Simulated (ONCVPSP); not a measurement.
# An ONCV potential for gold, from input to tests

Task: generate the file, and judge it by its errors in other configurations, its logarithmic derivatives, its ghosts and its cutoff.

Program: ONCVPSP 4.0.1. Reference atom: PBE, non-relativistic, spherical and spin-unpolarised. All values are calculated.

**1. The design**

Typed settings, in words:

```
element                 : gold (Au, Z = 79)
type                    : optimised norm-conserving Vanderbilt (ONCV)
frozen core             : [Kr] 4d10 4f14
valence charge          : 19
reference configuration : 5s2 5p6 5d9 (charge +2)
partial waves           : 5s: rc 1.15 bohr, ncon 4, nbas 8, qcut 6.1 1/bohr, 2 projectors, debl 2.7 Ha; 5p: rc 1.15 bohr, ncon 4, nbas 9, qcut 8.5 1/bohr, 2 projectors, debl 1.7 Ha; 5d: rc 1.30 bohr, ncon 5, nbas 9, qcut 6.8 1/bohr, 1 projector
local potential         : polynomial inside 0.80 bohr (lpopt 5, dvloc0 3 Ha)
core correction         : not asked for
```

The outer shells as boxes (Hund's rule for the drawing; the calculation is spin-unpolarised):

```
[Kr] core
4d [↑↓][↑↓][↑↓][↑↓][↑↓]
4f [↑↓][↑↓][↑↓][↑↓][↑↓][↑↓][↑↓]
5s [↑↓]
5p [↑↓][↑↓][↑↓]
5d [↑↓][↑↓][↑↓][↑↓][↑ ]
```

The nodes and maxima of the atom's own shells, from an earlier all-electron run, set the scale for the radii.

All-electron outer shells of the reference configuration (PBE, non-relativistic, ld1.x):

```json
{"shell": "5s", "level (eV)": "-105.60", "outermost node (bohr)": "0.53", "outermost maximum (bohr)": "0.93"}
{"shell": "5p", "level (eV)": "-75.24", "outermost node (bohr)": "0.54", "outermost maximum (bohr)": "0.99"}
{"shell": "5d", "level (eV)": "-28.11", "outermost node (bohr)": "0.56", "outermost maximum (bohr)": "1.18"}
{"shell": "6s", "level (eV)": "-19.53", "outermost node (bohr)": "1.22", "outermost maximum (bohr)": "2.38"}
{"shell": "6p", "level (eV)": "-13.85", "outermost node (bohr)": "1.35", "outermost maximum (bohr)": "2.84"}
```

**2. Generating the potential**

The input, Au.dat:

```
# ATOM AND REFERENCE CONFIGURATION
# atsym  z   nc   nv     iexc    psfile
  Au 79.00   10    3        4      upf
#
#   n    l    f
    1    0    2.00
    2    0    2.00
    2    1    6.00
    3    0    2.00
    3    1    6.00
    3    2   10.00
    4    0    2.00
    4    1    6.00
    4    2   10.00
    4    3   14.00
    5    0    2.00
    5    1    6.00
    5    2    9.00
#
# PSEUDOPOTENTIAL AND OPTIMIZATION
# lmax
    2
#
#   l,   rc,      ep,       ncon, nbas, qcut
    0    1.15    0.00    4    8    6.10
    1    1.15    0.00    4    9    8.50
    2    1.30    0.00    5    9    6.80
#
# LOCAL POTENTIAL
# lloc, lpopt,  rc(5),   dvloc0
    4    5    0.80    3.00
#
# VANDERBILT-KLEINMAN-BYLANDER PROJECTORs
# l, nproj, debl
    0    2    2.70
    1    2    1.70
    2    1    3.70
#
# MODEL CORE CHARGE
# icmod, fcfact, rcfact
    0    0.00    0.00
#
# LOG DERIVATIVE ANALYSIS
# epsh1, epsh2, depsh
   -5.00    5.00    0.04
#
# OUTPUT GRID
# rlmax, drl
    6.00    0.01
#
# TEST CONFIGURATIONS
# ncnf
    4
# nvcnf
#   n    l    f
    4
    5    0    2.00
    5    1    6.00
    5    2   10.00
    6    0    1.00
#
    3
    5    0    2.00
    5    1    6.00
    5    2   10.00
#
    3
    5    0    2.00
    5    1    6.00
    5    2    8.00
#
    4
    5    0    1.00
    5    1    6.00
    5    2   10.00
    6    0    1.00
#
```

The run is started by

```bash
$ oncvpspnr.x < Au.dat > Au.out
```

What the program wrote to Au.out (without the consistency checks and plot data):

```text
ONCVPSP  (Optimized Norm-Conservinng Vanderbilt PSeudopotential)
scalar-relativistic version 4.0.1

#   n    l    f        energy (Ha)
    1    0    2.00    -2.6861679E+03
    2    0    2.00    -4.4891269E+02
    2    1    6.00    -4.3161106E+02
    3    0    2.00    -1.0565920E+02
    3    1    6.00    -9.7503691E+01
    3    2   10.00    -8.2289206E+01
    4    0    2.00    -2.2900371E+01
    4    1    6.00    -1.9382133E+01
    4    2   10.00    -1.2914979E+01
    4    3   14.00    -4.2523782E+00
    5    0    2.00    -3.8809269E+00
    5    1    6.00    -2.7649780E+00
    5    2    9.00    -1.0331860E+00

Reference configufation results
  iterations    22
  all-electron total energy (Ha)   -1.78680579D+04

Begin loop to  construct optimized pseudo wave functions
and semi-local pseudopoentials for all angular momenta

WARNING wellstate: negative energy specified for n= 6 l=  0
WARNING scattering state with energy  0.25000000
WARNING will be used for the first projector

   Wellstate for l =  0  n =  7
     eigenvalue =   0.2500
     asymptotic potential =   0.7500
     half-point radius =  3.6444

Calculating optimized projector #   1

 for l=   0

    Fraction of norm inside rc  0.680717
    Optimizing pswf for qcut=   6.10 a_B^-1,  ecut=  18.59 Ha
    Residual kinetic energy error=  2.67D-02 Ha

    Energy error per electron        Cutoff
         Ha          eV             Ha
         0.01000     0.27211       35.64
         0.00100     0.02721      120.47
         0.00010     0.00272      140.68
         0.00001     0.00027      194.75

Calculating optimized projector #   2

 for l=   0

    Fraction of norm inside rc  0.026833
    Optimizing pswf for qcut=   6.10 a_B^-1,  ecut=  18.59 Ha
    Residual kinetic energy error=  5.27D-03 Ha

    Energy error per electron        Cutoff
         Ha          eV             Ha
         0.01000     0.27211       16.41
         0.00100     0.02721       35.68
         0.00010     0.00272       78.84
         0.00001     0.00027      136.73

WARNING wellstate: negative energy specified for n= 6 l=  1
WARNING scattering state with energy  0.25000000
WARNING will be used for the first projector

   Wellstate for l =  1  n =  7
     eigenvalue =   0.2500
     asymptotic potential =   0.7500
     half-point radius =  4.5850

Calculating optimized projector #   1

 for l=   1

    Fraction of norm inside rc  0.582073
    Optimizing pswf for qcut=   8.49 a_B^-1,  ecut=  36.06 Ha
    Residual kinetic energy error=  9.49D-04 Ha

    Energy error per electron        Cutoff
         Ha          eV             Ha
         0.01000     0.27211       27.79
         0.00100     0.02721       35.87
         0.00010     0.00272      166.56
         0.00001     0.00027      209.77

Calculating optimized projector #   2

 for l=   1

    Fraction of norm inside rc  0.029477
    Optimizing pswf for qcut=   8.49 a_B^-1,  ecut=  36.06 Ha
    Residual kinetic energy error=  1.50D-04 Ha

    Energy error per electron        Cutoff
         Ha          eV             Ha
         0.01000     0.27211       17.07
         0.00100     0.02721       29.42
         0.00010     0.00272       38.50
         0.00001     0.00027      129.82

Calculating optimized projector #   1

 for l=   2

    Fraction of norm inside rc  0.435524
    Optimizing pswf for qcut=   6.79 a_B^-1,  ecut=  23.08 Ha
    Residual kinetic energy error=  3.98D-04 Ha

    Energy error per electron        Cutoff
         Ha          eV             Ha
         0.01000     0.27211       15.70
         0.00100     0.02721       20.17
         0.00010     0.00272       84.10
         0.00001     0.00027      163.53

Construct Vanderbilt / Kleinmman-Bylander projectors

B matrix Hermiticity error, ll=   0
   1   2   -4.8598E-08

  Orthonormal projector coefficients  3.0139E+01  5.2857E+00

B matrix Hermiticity error, ll=   1
   1   2   -2.8219E-08

  Orthonormal projector coefficients  2.1594E+01  2.5337E+00

Pseudoatom total energy -130.807170

Diagnostic tests using Vanderbilt-Kleinman-Bylander pseudopotentials
  1 or more projectors used as specified by nproj input data

   l    rcore       rmatch      e in        delta e   norm test  slope test

   0   1.1541277   1.1891695  -3.8809269   0.0000000   1.0000000   1.0000000
   0   1.1541277   1.1891695   0.2500000  -0.0000005   1.0000001   1.0000001

   1   1.1541277   1.1891695  -2.7649780   0.0000000   1.0000000   1.0000001
   1   1.1541277   1.1891695   0.2500000  -0.0000002   1.0000001   1.0000001

   2   1.3008089   1.3403042  -1.0331860   0.0000000   1.0000000   1.0000000

 Testing for bound ghosts
   n   l    E NL Schr. Eq   E Basis Diag.   E Cutoff

       0                       -9.239446    196.90  WARNING - GHOST(-)
   1   0       -3.880927       -3.880817    196.90

   2   1       -2.764978       -2.764371    296.25

   3   2       -1.033186       -1.025946    203.09

 Testing for highly-localized positive-energy ghosts
       l    <radius>/rc     E Basis Diag.   E Cutoff

       1        0.876355        5.695053    296.25  WARNING - GHOST(+)

Test configuration 0

   n   l     f        eae           eps        diff
   1   0  2.0000-2686.16786968
   2   0  2.0000 -448.91268856
   2   1  6.0000 -431.61105876
   3   0  2.0000 -105.65920006
   3   1  6.0000  -97.50369050
   3   2 10.0000  -82.28920581
   4   0  2.0000  -22.90037123
   4   1  6.0000  -19.38213262
   4   2 10.0000  -12.91497950
   4   3 14.0000   -4.25237819
   5   0  2.0000   -3.88092693   -3.88092693    0.00D+00
   5   1  6.0000   -2.76497796   -2.76497796    0.00D+00
   5   2  9.0000   -1.03318599   -1.03318599    0.00D+00

    Total energies and differences
      AE_ref= -1.78680579D+04  AE_tst= -1.78680579D+04  dif=  0.00D+00
      PS_ref= -1.30807170D+02  PS_tst= -1.30807170D+02  dif=  0.00D+00
      PSP excitation error=  0.00D+00

Test configuration 1

   n   l     f        eae           eps        diff
   1   0  2.0000-2685.38303996
   2   0  2.0000 -448.12804114
   2   1  6.0000 -430.82637639
   3   0  2.0000 -104.87519113
   3   1  6.0000  -96.71965002
   3   2 10.0000  -81.50504166
   4   0  2.0000  -22.11687192
   4   1  6.0000  -18.59864672
   4   2 10.0000  -12.13152490
   4   3 14.0000   -3.46917526
   5   0  2.0000   -3.10513686   -3.10551681   -3.80D-04
   5   1  6.0000   -1.99379020   -1.99411261   -3.22D-04
   5   2 10.0000   -0.29651529   -0.29668394   -1.69D-04
   6   0  1.0000   -0.15142552   -0.15144278   -1.73D-05

    Total energies and differences
      AE_ref= -1.78680579D+04  AE_tst= -1.78691288D+04  dif= -1.07D+00
      PS_ref= -1.30807170D+02  PS_tst= -1.31878223D+02  dif= -1.07D+00
      PSP excitation error=  1.36D-04

Test configuration 2

   n   l     f        eae           eps        diff
   1   0  2.0000-2685.66900830
   2   0  2.0000 -448.41229276
   2   1  6.0000 -431.11068134
   3   0  2.0000 -105.16001413
   3   1  6.0000  -97.00445654
   3   2 10.0000  -81.78966481
   4   0  2.0000  -22.40204143
   4   1  6.0000  -18.88380446
   4   2 10.0000  -12.41663516
   4   3 14.0000   -3.75432829
   5   0  2.0000   -3.39242186   -3.39293145   -5.10D-04
   5   1  6.0000   -2.28185846   -2.28225208   -3.94D-04
   5   2 10.0000   -0.58188199   -0.58206269   -1.81D-04

    Total energies and differences
      AE_ref= -1.78680579D+04  AE_tst= -1.78688611D+04  dif= -8.03D-01
      PS_ref= -1.30807170D+02  PS_tst= -1.31610492D+02  dif= -8.03D-01
      PSP excitation error=  1.01D-04

Test configuration 3

   n   l     f        eae           eps        diff
   1   0  2.0000-2686.72844406
   2   0  2.0000 -449.47510311
   2   1  6.0000 -432.17356282
   3   0  2.0000 -106.21891848
   3   1  6.0000  -98.06353110
   3   2 10.0000  -82.84964706
   4   0  2.0000  -23.45804259
   4   1  6.0000  -19.93978348
   4   2 10.0000  -13.47260780
   4   3 14.0000   -4.80936347
   5   0  2.0000   -4.42120695   -4.42057102    6.36D-04
   5   1  6.0000   -3.29783971   -3.29730588    5.34D-04
   5   2  8.0000   -1.53058807   -1.53030263    2.85D-04

    Total energies and differences
      AE_ref= -1.78680579D+04  AE_tst= -1.78667795D+04  dif=  1.28D+00
      PS_ref= -1.30807170D+02  PS_tst= -1.29528854D+02  dif=  1.28D+00
      PSP excitation error=  1.36D-04

Test configuration 4

   n   l     f        eae           eps        diff
   1   0  2.0000-2685.96519917
   2   0  2.0000 -448.69060141
   2   1  6.0000 -431.39025015
   3   0  2.0000 -105.43572397
   3   1  6.0000  -97.28039543
   3   2 10.0000  -82.06526976
   4   0  2.0000  -22.67652928
   4   1  6.0000  -19.15806121
   4   2 10.0000  -12.69001705
   4   3 14.0000   -4.02463107
   5   0  1.0000   -3.60788644   -3.60901913   -1.13D-03
   5   1  6.0000   -2.48467045   -2.48496979   -2.99D-04
   5   2 10.0000   -0.73725813   -0.73693024    3.28D-04
   6   0  1.0000   -0.44547034   -0.44559225   -1.22D-04

    Total energies and differences
      AE_ref= -1.78680579D+04  AE_tst= -1.78657793D+04  dif=  2.28D+00
      PS_ref= -1.30807170D+02  PS_tst= -1.28527924D+02  dif=  2.28D+00
      PSP excitation error= -6.68D-04
```

The banner says scalar-relativistic, but this is the non-relativistic program.

Wall time 3.1 s (1 thread, shared host).

The projector energies used in the s channel were -3.881, 0.250 Ha; the program set a typed value aside. The projector energies used in the p channel were -2.765, 0.250 Ha; the program set a typed value aside.

All-electron and pseudo partial waves u(r) = r·R(r), from the program's wave files:

```tsv
r (bohr)	5p AE	5p PS
0.065	-0.1357	0.0046
0.130	0.3896	0.0195
0.195	0.1906	0.0479
0.260	-0.2799	0.0922
0.325	-0.5652	0.1544
0.390	-0.5727	0.2354
0.455	-0.3786	0.3356
0.520	-0.0861	0.4527
0.585	0.2251	0.5803
0.650	0.5074	0.7092
0.715	0.7377	0.8305
0.780	0.9094	0.9374
0.845	1.0253	1.0240
0.910	1.0915	1.0840
0.975	1.1170	1.1126
1.040	1.1105	1.1094
1.105	1.0801	1.0801
1.170	1.0329	1.0329
1.235	0.9745	0.9745
1.300	0.9095	0.9095
1.365	0.8413	0.8413
1.430	0.7725	0.7725
1.495	0.7051	0.7051
1.560	0.6402	0.6402
1.625	0.5788	0.5788
1.690	0.5212	0.5212
```

**3. The configuration tests of the same run**

Energies count from the reference configuration 5s2 5p6 5d9; the error is all-electron less pseudo.

| valence configuration | charge | ΔE all-electron (eV) | error AE − PS (meV) |
| --- | --- | --- | --- |
| 5s2 5p6 5d10 6s1 | 0 | -29.141 | +3.7 |
| 5s2 5p6 5d10 | +1 | -21.857 | +2.7 |
| 5s2 5p6 5d8 | +3 | 34.788 | +3.7 |
| 5s1 5p6 5d10 6s1 | +1 | 62.003 | -18 |

**4. Logarithmic derivatives**

Taken from the files of the generation run. The phase is arctan(r·R′/R) of the radial function R, unwrapped, with energies in Ha. A pole is an energy at which the radial function vanishes at the test radius. The pseudo phase is shifted by a multiple of π to meet the all-electron one at the reference energy. Levels narrower than the energy grid can be missing from the poles. The last column is the largest difference on the grid between −0.5 and +0.5 Ha.

| channel | radius (bohr) | reference (Ha) | poles AE | poles PS | window around the reference with phases within 0.05 rad (Ha) | largest difference near zero (rad) |
| --- | --- | --- | --- | --- | --- | --- |
| s | 1.17 | -3.88 | 0.17 | 0.17 | the whole range | 0.000 |
| p | 1.17 | -2.76 | 1.96 | 1.95 | the whole range | 0.000 |
| d | 1.32 | -1.03 | 2.76 | 2.28 | below 2.9 | 0.006 |

Phases (rad) along the scan:

```tsv
E (Ha)	d AE	d PS	p AE	p PS
-4.96	1.110	1.102	0.185	0.184
-4.48	1.048	1.038	-0.179	-0.179
-4.00	0.962	0.951	-0.533	-0.534
-3.52	0.836	0.822	-0.811	-0.812
-3.04	0.639	0.624	-1.008	-1.008
-2.56	0.328	0.312	-1.145	-1.145
-2.08	-0.116	-0.126	-1.243	-1.243
-1.60	-0.571	-0.574	-1.317	-1.317
-1.12	-0.901	-0.901	-1.373	-1.373
-0.64	-1.111	-1.111	-1.419	-1.419
-0.16	-1.246	-1.249	-1.456	-1.456
0.32	-1.339	-1.345	-1.488	-1.488
0.80	-1.407	-1.417	-1.516	-1.516
1.28	-1.459	-1.474	-1.540	-1.540
1.76	-1.501	-1.522	-1.562	-1.562
2.24	-1.537	-1.567	-1.583	-1.583
2.72	-1.568	-1.612	-1.602	-1.603
3.20	-1.597	-1.662	-1.621	-1.622
3.68	-1.624	-1.726	-1.639	-1.642
4.16	-1.651	-1.825	-1.658	-1.662
4.64	-1.679	-2.033	-1.677	-1.686
```

**5. Plane-wave cutoff and ghosts**

Read off the output, the cutoffs (Ha) at which the residual kinetic energy of the hardest occupied pseudo-wave falls to 1 and 0.1 mHa per electron: 120 Ha and 167 Ha.

The program's own ghost test: GHOST(-) flagged for s at -251.4 eV; GHOST(+) flagged for p at 155.0 eV.

Cutoff (Ha) at which the first wave of each channel reaches a given error (Ha per electron):

```tsv
error	s	p	d
1.0e-02	35.6	27.8	15.7
3.2e-03	99.1	31.8	17.9
1.0e-03	120.5	35.9	20.2
3.2e-04	131.4	73.5	30.0
1.0e-04	140.7	166.6	84.1
3.2e-05	173.0	195.2	145.3
1.0e-05	194.8	209.8	163.5
```

**6. What came out**

```
                                                quantity                                     value
  cutoffs for 1 and 0.1 mHa per electron, occupied waves                         120 Ha and 167 Ha
                                            bound ghosts                           s at -251.42 eV
                                          GHOST(+) flags                               p at 155 eV
                            largest test error (AE − PS)             -18 meV, for 5s1 5p6 5d10 6s1
largest phase difference near zero energy, channels read                                 0.006 rad
                 projector energies reset by the program  s: -3.881, 0.250 Ha; p: -2.765, 0.250 Ha
```

A bound ghost (s) makes it unfit for use: electrons can fall into a state that the atom doesn't have. The worst unpolarised test, 5s1 5p6 5d10 6s1, is off by 18 meV on 62.0 eV; by total energies transferability rates as good. Atomic tests can pass in spite of a ghost, since they solve only for the levels asked. By its cutoff, 120 Ha for the looser tolerance, it is very hard. At the looser tolerance the 5s wave is the slowest; 5p needs 36 Ha. Near zero energy the phases of the channels with partial waves agree within 0.006 rad. The program also flags highly localised states, GHOST(+) (p). A non-relativistic atom is unphysical at this Z; the numbers test the scheme, not the element. All of this concerns the isolated atom, not yet a solid.
